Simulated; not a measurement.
# CH5ClOSSn, SMILES C[O][SnH]([SH])[Cl]: energies of removing a hydrogen

Computed with the program's Python interface.

Interactive session:
```pycon
>>> import dft as az
>>> def single_point(molecule, charge=0, unpaired=0):
...     calc = (
...         molecule.calculation()
...         .basis(gaussian='def2-TZVP')
...         .functional('b3lyp')
...     )
...     if charge:
...         calc = calc.charge(charge)
...     if unpaired:
...         calc = calc.spin('collinear', total=unpaired)
...     return calc.run(threads=1).report['free_energy_ev']
...
>>> def without(molecule, index):
...     rest = az.Crystal.molecule()
...     for i, site in enumerate(molecule.cartesian_sites):
...         if i != index:
...             rest = rest.atom(site.symbol, site.position_ang)
...     return rest
...
>>> ch5clossn = (
...     az.Crystal.molecule()
...     .atom('C', (-1.1563, 0.2268, 0.9271))
...     .atom('O', (-0.0917, 1.1132, 0.8562))
...     .atom('Sn', (1.0507, 0.4665, -0.633))
...     .atom('S', (1.849, -1.7987, -0.1902))
...     .atom('Cl', (-0.0778, 0.5505, -2.6829))
...     .atom('H', (-1.7722, 0.3131, -0.0416))
...     .atom('H', (-0.8738, -0.7658, 1.1666))
...     .atom('H', (-1.8405, 0.6461, 1.7136))
...     .atom('H', (2.5057, 1.5034, -0.6751))
...     .atom('H', (0.49, -2.3062, -0.4377))
... )
>>> whole = single_point(ch5clossn, 0)

>>> hydrogen = single_point(az.Crystal.molecule().atom('H', (0, 0, 0)), 0, 1)
>>> print(f'E(molecule) = {whole:.5f} eV, E(H) = {hydrogen:.5f} eV')
E(molecule) = -32361.53422 eV, E(H) = -13.66431 eV
>>> for index in [7, 8, 9]:
...     radical = single_point(without(ch5clossn, index), 0, 1)
...     print(f'H{index}: homolysis {(radical + hydrogen - whole):.3f} eV')
...
H7: homolysis 4.551 eV
H8: homolysis 3.079 eV
H9: homolysis 3.809 eV
```

These settings explore the input space; basis and method may be short of convergence. The geometry is a force-field or estimated start, not a minimum of this method, and the basis set is short of its limit. All parts are taken at fixed geometry, without zero-point energy. def2 sets replace the cores of elements past krypton by effective core potentials. b3lyp holds the VWN-RPA fit, as in Gaussian; the form of ORCA and Turbomole is b3lyp5. The spin-orbit lowering of heavy atoms is left out. Run time: 2.4 min on 1 thread of Arm Neoverse V1 (shared host), peak memory 1.2 GiB.

(Lines on the test bed's own set-up are left out of the output.)
